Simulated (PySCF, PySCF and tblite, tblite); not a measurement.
# C8H10: conformers and averaged spectra, part 2 of 2

PySCF and tblite. Atoms count from 0.

## Step 5: Boltzmann average: properties at PBE0/pcSseg-1

Job settings and geometry (Å):

```
{"job": {"study": "conf", "smiles": "C=CC1=CC=CCC1", "search": {"seed": 2889, "n_embed": 60, "ff_keep": 14, "window": 5.0, "nmax": 10, "temps": [200, 298.15, 350, 400, 800], "t_ref": 298.15, "order": 0.0005, "w0": 50.0}, "level": {"nmr": {"xc": "PBE0", "basis": "pcSseg-1"}}, "kind": "conf"}, "charge": 0, "multiplicity": 1}
C      2.856275    -0.590315     0.151867
C      1.977775     0.171185    -0.496880
C      0.555287     0.253588    -0.250189
C     -0.194444     1.185234    -0.871826
C     -1.604842     1.323460    -0.603995
C     -2.270250     0.362467     0.038156
C     -1.568684    -0.895649     0.449934
C     -0.098398    -0.634913     0.777921
H      2.577128    -1.247885     0.957072
H      3.902838    -0.572893    -0.100030
H      2.335126     0.820118    -1.287948
H      0.256163     1.869181    -1.577262
H     -2.102504     2.217147    -0.951257
H     -3.332460     0.430676     0.220037
H     -1.638941    -1.611664    -0.379202
H     -2.065493    -1.347944     1.310162
H      0.426351    -1.587436     0.849460
H     -0.019687    -0.138040     1.752325
```

Output:

```text
conformer  sym    E(xTB)   E(DFT)   G(298.15 K)  weight  dipole/D
    1     C1      0.000    0.000    0.000   0.9955    0.511
    2     C1      0.893    3.451    3.202   0.0045    0.484

mean shielding (ppm) by class
class atoms           200 K   298.15 K      350 K      400 K      800 K
  0 C  0             69.172      69.17     69.167     69.163     69.108
  1 C  1             40.008     40.016     40.028     40.044     40.262
  2 C  2             44.446     44.454     44.466     44.482     44.699
  3 C  3             53.369     53.405     53.455     53.525     54.473
  4 C  4              54.01      54.01     54.011     54.013     54.031
  5 C  5             50.916     50.922     50.931     50.943     51.107
  6 C  6            160.139    160.139    160.138    160.136    160.117
  7 C  7            162.187     162.16    162.122    162.068    161.343
  8 H  8               26.2     26.198     26.195     26.191     26.135
  9 H  9             26.314     26.314     26.314     26.314     26.315
 10 H  10            25.033     25.034     25.037      25.04     25.082
 11 H  11            25.568     25.565     25.561     25.556     25.488
 12 H  12            25.356     25.356     25.356     25.356     25.351
 13 H  13            25.558     25.558     25.558     25.559     25.568
 14 H  14,15         29.407     29.407     29.407     29.408     29.414
 15 H  16,17         29.401     29.402     29.403     29.404     29.419
```

Wall time 2.4 min (1 thread of AMD EPYC, shared host). This counts the runs that the step sums up.

The search (ETKDG and KDG, MMFF94s, GFN2-xTB) embedded 60 structures, kept 2 distinct ones after the force field and 2 after xTB; 2 were carried on (window 5.0 kcal/mol at the search's own energies). Energies: PBE0/pcSseg-1 with D3(BJ).

Conformer by conformer (298 K):

| no. | group | mirror pair | ΔE xTB | ΔE DFT | ΔG | weight (%) | μ (D) | C0–C1–C2–C7 (°) | A, B, C (GHz) |
| --- | --- | --- | --- | --- | --- | --- | --- | --- | --- |
| 1 | C1 | yes | 0.00 | 0.00 | 0.00 | 99.6 | 0.51 | -4 | 4.68, 1.51, 1.18 |
| 2 | C1 | yes | 0.89 | 3.45 | 3.20 | 0.4 | 0.48 | -169 | 4.62, 1.50, 1.18 |

Energies in kcal/mol. ΔG holds xTB vibrations and rotation, symmetry numbers and mirror pairs.

Weights (%) by temperature:

| no. | 200 K | 298 K | 350 K | 400 K | 800 K |
| --- | --- | --- | --- | --- | --- |
| 1 | 100.0 | 99.6 | 99.0 | 98.2 | 87.1 |
| 2 | 0.0 | 0.4 | 1.0 | 1.8 | 12.9 |

How the weights hang on the way they are made:

| scheme | 1 | 2 | mean μ (D) |
| --- | --- | --- | --- |
| DFT free energy | 100 | 0 | 0.51 |
| DFT energy, symmetry counted | 100 | 0 | 0.51 |
| DFT energy alone | 100 | 0 | 0.51 |
| xTB energy, symmetry counted | 82 | 18 | 0.51 |
| xTB free energy | 75 | 25 | 0.50 |
| lowest conformer only | 100 | 0 | 0.51 |
| equal weights | 50 | 50 | 0.50 |
| conformers found from three starts alone | 100 | 0 | 0.51 |

Shifts against references run at the same level ($^{13}$C TMS 186.9, $^{1}$H TMS 31.72 ppm of shielding), by class of atoms, at 298 K:

| atoms | environment | no. 1 | no. 2 | average |
| --- | --- | --- | --- | --- |
| C1 | alkene CH | 146.9 | 144.9 | 146.9 |
| C2 | fully substituted alkene carbon | 142.5 | 140.5 | 142.5 |
| C5 | alkene CH | 136.0 | 134.5 | 136.0 |
| C3 | alkene CH | 133.6 | 125.0 | 133.5 |
| C4 | alkene CH | 132.9 | 132.8 | 132.9 |
| C0 | terminal =CH2 carbon | 117.8 | 118.2 | 117.8 |
| C6 | allylic sp3 CH2 | 26.8 | 27.0 | 26.8 |
| C7 | allylic sp3 CH2 | 24.7 | 31.3 | 24.8 |
| H10 | hydrogen on an alkene CH | 6.68 | 6.31 | 6.68 |
| H12 | hydrogen on an alkene CH | 6.36 | 6.40 | 6.36 |
| H13 | hydrogen on an alkene CH | 6.16 | 6.08 | 6.16 |
| H11 | hydrogen on an alkene CH | 6.15 | 6.77 | 6.15 |
| H8 | hydrogen on a terminal =CH2 carbon | 5.52 | 6.02 | 5.52 |
| H9 | hydrogen on a terminal =CH2 carbon | 5.40 | 5.40 | 5.40 |
| H16, H17 | hydrogen on an allylic sp3 CH2 | 2.32 | 2.18 | 2.31 |
| H14, H15 | hydrogen on an allylic sp3 CH2 | 2.31 | 2.25 | 2.31 |

Effective distances for nuclear Overhauser effects, ⟨r⁻⁶⟩^(−1/6) over all pairs of two classes (Å): H8···H9 1.82; H10···H11 2.35; H8···H16 2.39; H9···H10 2.41; H11···H12 2.46; H12···H13 2.46; H14···H16 2.53; H13···H14 2.55.

## Step 6: Shieldings, conformer 1: HSE06/pcSseg-1

Job settings and geometry (Å):

```
{"job": {"xc": "HSE06", "basis": "pcSseg-1", "kind": "nmr", "pop": false}, "charge": 0, "multiplicity": 1}
C      2.856275    -0.590315     0.151867
C      1.977775     0.171185    -0.496880
C      0.555287     0.253588    -0.250189
C     -0.194444     1.185234    -0.871826
C     -1.604842     1.323460    -0.603995
C     -2.270250     0.362467     0.038156
C     -1.568684    -0.895649     0.449934
C     -0.098398    -0.634913     0.777921
H      2.577128    -1.247885     0.957072
H      3.902838    -0.572893    -0.100030
H      2.335126     0.820118    -1.287948
H      0.256163     1.869181    -1.577262
H     -2.102504     2.217147    -0.951257
H     -3.332460     0.430676     0.220037
H     -1.638941    -1.611664    -0.379202
H     -2.065493    -1.347944     1.310162
H      0.426351    -1.587436     0.849460
H     -0.019687    -0.138040     1.752325
```

Output:

```text
coarse grid: 14888 points
cycle   1  E = -310.3206199010  dE =  1.113e+00  |g| = 4.345e-01  |ddm| = 3.996e+00
cycle   2  E = -310.3138429917  dE =  6.777e-03  |g| = 4.766e-01  |ddm| = 9.899e-01
cycle   3  E = -310.3753430106  dE = -6.150e-02  |g| = 4.858e-02  |ddm| = 5.569e-01
cycle   4  E = -310.3756187887  dE = -2.758e-04  |g| = 3.317e-02  |ddm| = 9.087e-02
cycle   5  E = -310.3758832717  dE = -2.645e-04  |g| = 1.203e-02  |ddm| = 4.112e-02
cycle   6  E = -310.3759204626  dE = -3.719e-05  |g| = 3.720e-03  |ddm| = 1.423e-02
cycle   7  E = -310.3759239680  dE = -3.505e-06  |g| = 5.546e-04  |ddm| = 3.680e-03
final grid: 143384 points
cycle   8  E = -310.4307954679  dE = -5.227e-05  |g| = 6.535e-03  |ddm| = 4.647e-02
cycle   9  E = -310.4307908093  dE =  4.659e-06  |g| = 7.752e-03  |ddm| = 1.458e-02
cycle  10  E = -310.4308068268  dE = -1.602e-05  |g| = 9.896e-04  |ddm| = 8.508e-03
cycle  11  E = -310.4308070578  dE = -2.310e-07  |g| = 4.274e-04  |ddm| = 1.511e-03
cycle  12  E = -310.4308071099  dE = -5.212e-08  |g| = 1.124e-04  |ddm| = 5.347e-04
cycle  13  E = -310.4308071129  dE = -3.009e-09  |g| = 2.945e-05  |ddm| = 1.248e-04
cycle  14  E = -310.4308071131  dE = -2.012e-10  |g| = 9.004e-06  |ddm| = 3.394e-05
converged SCF energy = -310.4308071131

GIAO shielding tensors (ppm)
atom      isotropic    diamagn.    paramagn.     s11        s22        s33       span
  0 C       68.401     255.275    -186.874    -38.501     71.086    172.618    211.119
  1 C       39.104     250.336    -211.231    -72.904     46.616    143.601    216.505
  2 C       43.363     260.213    -216.850    -52.622     23.502    159.209    211.831
  3 C       52.431     252.139    -199.708    -47.615     55.435    149.472    197.087
  4 C       53.069     252.515    -199.446    -63.722     60.311    162.618    226.340
  5 C       49.990     255.976    -205.986    -55.567     46.641    158.896    214.463
  6 C      159.311     247.027     -87.716    146.492    162.699    168.741     22.249
  7 C      161.372     246.341     -84.969    151.895    164.495    167.726     15.830
  8 H       26.218      32.872      -6.654     23.277     24.634     30.743      7.466
  9 H       26.336      27.801      -1.464     24.278     25.351     29.380      5.102
 10 H       25.053      31.346      -6.293     23.224     23.578     28.355      5.130
 11 H       25.584      33.097      -7.513     23.875     24.440     28.437      4.562
 12 H       25.372      29.781      -4.409     23.881     24.487     27.748      3.867
 13 H       25.573      29.785      -4.212     23.730     25.727     27.261      3.531
 14 H       29.357      29.962      -0.606     25.047     27.693     35.329     10.282
 15 H       29.459      29.680      -0.222     25.110     28.129     35.137     10.027
 16 H       29.393      32.569      -3.175     24.314     29.247     34.619     10.304
 17 H       29.412      30.986      -1.574     25.227     28.004     35.007      9.780
```

Wall time 2.5 min (1 thread of AMD EPYC, shared host); peak memory 0.98 GiB.

In short: HOMO -5.52 eV, LUMO -1.69 eV; dipole 0.51 D.

## Step 7: Shieldings, conformer 2: HSE06/pcSseg-1

Job settings and geometry (Å):

```
{"job": {"xc": "HSE06", "basis": "pcSseg-1", "kind": "nmr", "pop": false}, "charge": 0, "multiplicity": 1}
C      2.997359    -0.078008     0.259502
C      1.889918    -0.684145    -0.161341
C      0.547973    -0.135808    -0.148170
C      0.259797     1.168867     0.017107
C     -1.102658     1.643989    -0.010568
C     -2.124378     0.793133     0.095208
C     -1.869340    -0.672752     0.275784
C     -0.586037    -1.090020    -0.438962
H      2.989632     0.916363     0.671382
H      3.955957    -0.565539     0.214634
H      1.964411    -1.696880    -0.540837
H      1.042162     1.898911     0.156679
H     -1.265848     2.708244    -0.099344
H     -3.148634     1.134289     0.113835
H     -2.711564    -1.258597    -0.096261
H     -1.777312    -0.877300     1.350349
H     -0.756123    -1.092241    -1.523031
H     -0.314076    -2.106188    -0.147625
```

Output:

```text
coarse grid: 14888 points
cycle   1  E = -310.3151287086  dE =  1.114e+00  |g| = 4.400e-01  |ddm| = 3.992e+00
cycle   2  E = -310.3068249991  dE =  8.304e-03  |g| = 4.873e-01  |ddm| = 1.015e+00
cycle   3  E = -310.3708595027  dE = -6.403e-02  |g| = 5.333e-02  |ddm| = 5.793e-01
cycle   4  E = -310.3711526520  dE = -2.931e-04  |g| = 3.895e-02  |ddm| = 1.027e-01
cycle   5  E = -310.3715611353  dE = -4.085e-04  |g| = 1.129e-02  |ddm| = 4.771e-02
cycle   6  E = -310.3715931358  dE = -3.200e-05  |g| = 3.326e-03  |ddm| = 1.308e-02
cycle   7  E = -310.3715957935  dE = -2.658e-06  |g| = 5.803e-04  |ddm| = 3.169e-03
final grid: 143384 points
cycle   8  E = -310.4252427208  dE = -5.189e-05  |g| = 6.352e-03  |ddm| = 4.594e-02
cycle   9  E = -310.4252388952  dE =  3.826e-06  |g| = 7.463e-03  |ddm| = 1.422e-02
cycle  10  E = -310.4252536085  dE = -1.471e-05  |g| = 6.789e-04  |ddm| = 7.802e-03
cycle  11  E = -310.4252537090  dE = -1.005e-07  |g| = 3.529e-04  |ddm| = 1.067e-03
cycle  12  E = -310.4252537416  dE = -3.258e-08  |g| = 1.162e-04  |ddm| = 4.726e-04
cycle  13  E = -310.4252537449  dE = -3.332e-09  |g| = 2.735e-05  |ddm| = 1.285e-04
cycle  14  E = -310.4252537451  dE = -1.739e-10  |g| = 7.509e-06  |ddm| = 3.188e-05
converged SCF energy = -310.4252537451

GIAO shielding tensors (ppm)
atom      isotropic    diamagn.    paramagn.     s11        s22        s33       span
  0 C       67.966     255.065    -187.100    -43.465     74.957    172.405    215.870
  1 C       41.069     250.617    -209.548    -75.181     54.118    144.272    219.453
  2 C       45.374     260.611    -215.237    -54.658     33.370    157.409    212.067
  3 C       61.066     252.613    -191.547    -46.948     62.894    167.252    214.200
  4 C       53.246     252.631    -199.384    -64.516     60.078    164.176    228.692
  5 C       51.483     256.236    -204.753    -52.176     47.796    158.829    211.005
  6 C      159.137     247.236     -88.099    147.296    161.384    168.729     21.433
  7 C      154.795     246.131     -91.336    143.571    151.942    168.873     25.302
  8 H       25.713      32.822      -7.109     22.972     24.420     29.748      6.776
  9 H       26.343      27.825      -1.481     23.871     25.312     29.847      5.975
 10 H       25.428      31.170      -5.743     23.044     23.747     29.492      6.447
 11 H       24.964      34.112      -9.148     22.637     24.326     27.928      5.291
 12 H       25.329      30.185      -4.856     23.754     24.504     27.730      3.976
 13 H       25.657      30.036      -4.379     23.776     25.946     27.248      3.472
 14 H       29.576      29.384       0.192     25.370     28.034     35.325      9.955
 15 H       29.352      30.008      -0.656     25.246     27.631     35.180      9.934
 16 H       29.263      30.397      -1.134     25.131     28.004     34.655      9.523
 17 H       29.814      31.523      -1.709     25.627     29.194     34.622      8.995
```

Run time: 2.4 min. Hardware: 1 thread of AMD EPYC, shared host; peak memory 0.98 GiB.

In short: HOMO -5.43 eV, LUMO -1.75 eV; dipole 0.48 D.

## Step 8: Boltzmann average: properties at HSE06/pcSseg-1

The job, as its differences from that of step 5:

```diff
@@ -1,2 +1,2 @@
-{"job": {"study": "conf", "smiles": "C=CC1=CC=CCC1", "search": {"seed": 2889, "n_embed": 60, "ff_keep": 14, "window": 5.0, "nmax": 10, "temps": [200, 298.15, 350, 400, 800], "t_ref": 298.15, "order": 0.0005, "w0": 50.0}, "level": {"nmr": {"xc": "PBE0", "basis": "pcSseg-1"}}, "kind": "conf"}, "charge": 0, "multiplicity": 1}
+{"job": {"study": "conf", "smiles": "C=CC1=CC=CCC1", "search": {"seed": 2889, "n_embed": 60, "ff_keep": 14, "window": 5.0, "nmax": 10, "temps": [200, 298.15, 350, 400, 800], "t_ref": 298.15, "order": 0.0005, "w0": 50.0}, "level": {"nmr": {"xc": "HSE06", "basis": "pcSseg-1"}, "change": "HSE06/pcSseg-1", "top": 4}, "kind": "conf"}, "charge": 0, "multiplicity": 1}
 C      2.856275    -0.590315     0.151867
```

Output:

```text
conformer  sym    E(xTB)   E(DFT)   G(298.15 K)  weight  dipole/D
    1     C1      0.000    0.000    0.000   0.9960    0.511
    2     C1      0.893    3.512    3.262   0.0040    0.483

mean shielding (ppm) by class
class atoms           200 K   298.15 K      350 K      400 K      800 K
  0 C  0             68.401     68.399     68.397     68.394     68.347
  1 C  1             39.105     39.112     39.123     39.138      39.35
  2 C  2             43.363     43.371     43.382     43.397     43.614
  3 C  3             52.433     52.466     52.512     52.579     53.509
  4 C  4             53.069      53.07     53.071     53.072     53.091
  5 C  5              49.99     49.996     50.004     50.016     50.176
  6 C  6            159.311     159.31    159.309    159.308    159.289
  7 C  7            161.371    161.346     161.31     161.26    160.551
  8 H  8             26.218     26.216     26.213     26.209     26.155
  9 H  9             26.336     26.336     26.336     26.336     26.337
 10 H  10            25.053     25.054     25.056     25.059     25.099
 11 H  11            25.584     25.581     25.578     25.573     25.507
 12 H  12            25.372     25.372     25.372     25.371     25.367
 13 H  13            25.573     25.573     25.573     25.574     25.583
 14 H  14,15         29.408     29.408     29.408     29.408     29.415
 15 H  16,17         29.403     29.403     29.404     29.405      29.42
```

Run time: 4.9 min. Hardware: 1 thread of AMD EPYC, shared host. This counts the runs that the step sums up.

Against the first level, at 298 K (shifts, ppm; largest changes first):

| atoms | PBE0/pcSseg-1 | HSE06/pcSseg-1 | change |
| --- | --- | --- | --- |
| C2 | 142.5 | 142.9 | +0.4 |
| C4 | 132.9 | 133.2 | +0.2 |
| C3 | 133.5 | 133.8 | +0.2 |
| C5 | 136.0 | 136.2 | +0.2 |
| C1 | 146.9 | 147.1 | +0.2 |
| C6 | 26.8 | 26.9 | +0.1 |
| C7 | 24.8 | 24.9 | +0.1 |
| C0 | 117.8 | 117.8 | +0.1 |
| H9 | 5.40 | 5.38 | -0.02 |
| H10 | 6.68 | 6.67 | -0.02 |

Weights: from PBE0/pcSseg-1 energies 1: 100 %, 2: 0 %; from HSE06/pcSseg-1 energies 1: 100 %, 2: 0 % (with a dispersion term where the level has one and the same thermal terms, so they don't follow from the SCF energies alone). Times: 2.4 min and 4.9 min.

## Step 9: What came out

The summary covers parts 1 to 2.

| quantity | value |
| --- | --- |
| conformers | 2; the first in weight is no. 1 (C1), 100 % at 298 K |
| root-mean-square dipole | 0.51 D |
| averaged $^{13}$C shifts (PBE0/pcSseg-1) | 146.9, 142.5, 136.0, 133.5, 132.9, 117.8, 26.8, 24.8 ppm |
| averaged $^{1}$H shifts (PBE0/pcSseg-1) | 6.68, 6.36, 6.16, 6.15, 5.52, 5.40, 2.31, 2.31 ppm |

What this shows: At 298 K conformer 1 holds 100 % of the ensemble (100 % at 200 K, 87 % at 800 K). Going from PBE0/pcSseg-1 to HSE06/pcSseg-1 moves C2 most, by 0.4 ppm; the energies behind both averages, dispersion terms included where typed, rank the same conformer first.
